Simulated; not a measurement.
Born–Oppenheimer molecular dynamics of a periodic cell of 15 atoms, Cu₃H₄Cl₄O₄ (host CuHClO, host structure P2_1/c, one Cu atom removed), cell charge -1. It starts from an unrelaxed structure (largest force component 5.17 eV/Å).

Computed with an electronic-structure code, DFT r2SCAN, scalar-relativistic, plane waves, PAW. Settings: cutoff 500 eV, k mesh 2x1x2, fermi-dirac smearing 0.05 eV, no spin polarisation.

```yaml
ensemble: NVT, Nosé–Hoover chain
time_step: 0.5 fs
steps_asked: 30
set_temperature: 1200 K
thermostat: time constant 200 fs, chain length 3
seed: 756473
```

First frame:

```xyz
15
Lattice="6.2479 0.0000 0.0000 0.0000 6.7982 0.0000 -2.3963 0.0000 5.1378" Properties=species:S:1:pos:R:3
Cu -1.588 5.998 3.834
Cu 4.242 2.599 3.873
Cu 5.440 0.800 1.304
H 3.861 5.928 0.750
H 1.188 2.529 1.819
H -0.010 0.870 4.388
H 2.663 4.269 3.319
Cl 1.519 6.182 0.915
Cl 3.530 2.783 1.654
Cl 2.332 0.617 4.223
Cl 0.321 4.016 3.484
O 4.667 5.793 1.793
O 0.383 2.394 0.776
O -0.815 1.005 3.345
O 3.468 4.404 4.362
```

What does the run give?

The run went to its last step.

| Property | Result |
| --- | --- |
| steps done | 30 |
| time covered | 15 fs |
| mean temperature over the second half | 2361 K |
| spread of the potential energy over the second half | 112.0 meV per atom |
| mean potential energy of the second half above the start | -142.3 meV per atom |

The conserved energy wandered by up to 8.2 meV per atom (net -2.9 meV per atom), which is poor conservation. The mean temperature of the second half is 97 % above the set value. A run of 0.015 ps of so small a system gives no equilibrium averages. Limits of this set-up: coarse k mesh, charged cell in a uniform background, uncorrected.

What happens to the structure?

Mean squared displacements from the first frame to the last, about the centre of mass: Cu 0.00 Å², H 0.68 Å², Cl 0.01 Å², O 0.09 Å². Another seed would give other details.

How do temperature and energy run in time?


```json
{"time (fs)": "0.0", "T (K)": "1200", "potential energy less start (eV)": "0.000", "conserved less start (meV/atom)": "0.00"}
{"time (fs)": "0.5", "T (K)": "1227", "potential energy less start (eV)": "-0.048", "conserved less start (meV/atom)": "0.00"}
{"time (fs)": "1.0", "T (K)": "1379", "potential energy less start (eV)": "-0.324", "conserved less start (meV/atom)": "0.02"}
{"time (fs)": "1.5", "T (K)": "1659", "potential energy less start (eV)": "-0.830", "conserved less start (meV/atom)": "0.01"}
{"time (fs)": "2.0", "T (K)": "2065", "potential energy less start (eV)": "-1.566", "conserved less start (meV/atom)": "-0.09"}
{"time (fs)": "2.5", "T (K)": "2583", "potential energy less start (eV)": "-2.510", "conserved less start (meV/atom)": "-0.45"}
{"time (fs)": "3.0", "T (K)": "3169", "potential energy less start (eV)": "-3.583", "conserved less start (meV/atom)": "-1.36"}
{"time (fs)": "3.5", "T (K)": "3711", "potential energy less start (eV)": "-4.593", "conserved less start (meV/atom)": "-3.21"}
{"time (fs)": "4.0", "T (K)": "4005", "potential energy less start (eV)": "-5.166", "conserved less start (meV/atom)": "-5.92"}
{"time (fs)": "4.5", "T (K)": "3794", "potential energy less start (eV)": "-4.812", "conserved less start (meV/atom)": "-7.71"}
{"time (fs)": "5.0", "T (K)": "3016", "potential energy less start (eV)": "-3.361", "conserved less start (meV/atom)": "-4.81"}
{"time (fs)": "5.5", "T (K)": "2160", "potential energy less start (eV)": "-1.699", "conserved less start (meV/atom)": "2.79"}
{"time (fs)": "6.0", "T (K)": "2082", "potential energy less start (eV)": "-1.532", "conserved less start (meV/atom)": "4.56"}
{"time (fs)": "6.5", "T (K)": "2920", "potential energy less start (eV)": "-3.173", "conserved less start (meV/atom)": "-3.73"}
{"time (fs)": "7.0", "T (K)": "3821", "potential energy less start (eV)": "-4.871", "conserved less start (meV/atom)": "-8.20"}
{"time (fs)": "7.5", "T (K)": "4134", "potential energy less start (eV)": "-5.413", "conserved less start (meV/atom)": "-6.42"}
{"time (fs)": "8.0", "T (K)": "3888", "potential energy less start (eV)": "-4.926", "conserved less start (meV/atom)": "-3.42"}
{"time (fs)": "8.5", "T (K)": "3366", "potential energy less start (eV)": "-3.952", "conserved less start (meV/atom)": "-1.42"}
{"time (fs)": "9.0", "T (K)": "2789", "potential energy less start (eV)": "-2.895", "conserved less start (meV/atom)": "-0.47"}
{"time (fs)": "9.5", "T (K)": "2273", "potential energy less start (eV)": "-1.957", "conserved less start (meV/atom)": "-0.12"}
{"time (fs)": "10.0", "T (K)": "1861", "potential energy less start (eV)": "-1.212", "conserved less start (meV/atom)": "-0.05"}
{"time (fs)": "10.5", "T (K)": "1563", "potential energy less start (eV)": "-0.675", "conserved less start (meV/atom)": "-0.07"}
{"time (fs)": "11.0", "T (K)": "1377", "potential energy less start (eV)": "-0.340", "conserved less start (meV/atom)": "-0.11"}
{"time (fs)": "11.5", "T (K)": "1298", "potential energy less start (eV)": "-0.198", "conserved less start (meV/atom)": "-0.13"}
{"time (fs)": "12.0", "T (K)": "1323", "potential energy less start (eV)": "-0.243", "conserved less start (meV/atom)": "-0.13"}
{"time (fs)": "12.5", "T (K)": "1452", "potential energy less start (eV)": "-0.477", "conserved less start (meV/atom)": "-0.11"}
{"time (fs)": "13.0", "T (K)": "1686", "potential energy less start (eV)": "-0.901", "conserved less start (meV/atom)": "-0.12"}
{"time (fs)": "13.5", "T (K)": "2024", "potential energy less start (eV)": "-1.516", "conserved less start (meV/atom)": "-0.22"}
{"time (fs)": "14.0", "T (K)": "2453", "potential energy less start (eV)": "-2.299", "conserved less start (meV/atom)": "-0.57"}
{"time (fs)": "14.5", "T (K)": "2929", "potential energy less start (eV)": "-3.176", "conserved less start (meV/atom)": "-1.41"}
{"time (fs)": "15.0", "T (K)": "3356", "potential energy less start (eV)": "-3.973", "conserved less start (meV/atom)": "-2.92"}
```

Run time: 16 min on 1 thread of Arm Neoverse V1, with other jobs on the host, peak memory 0.99 GiB.
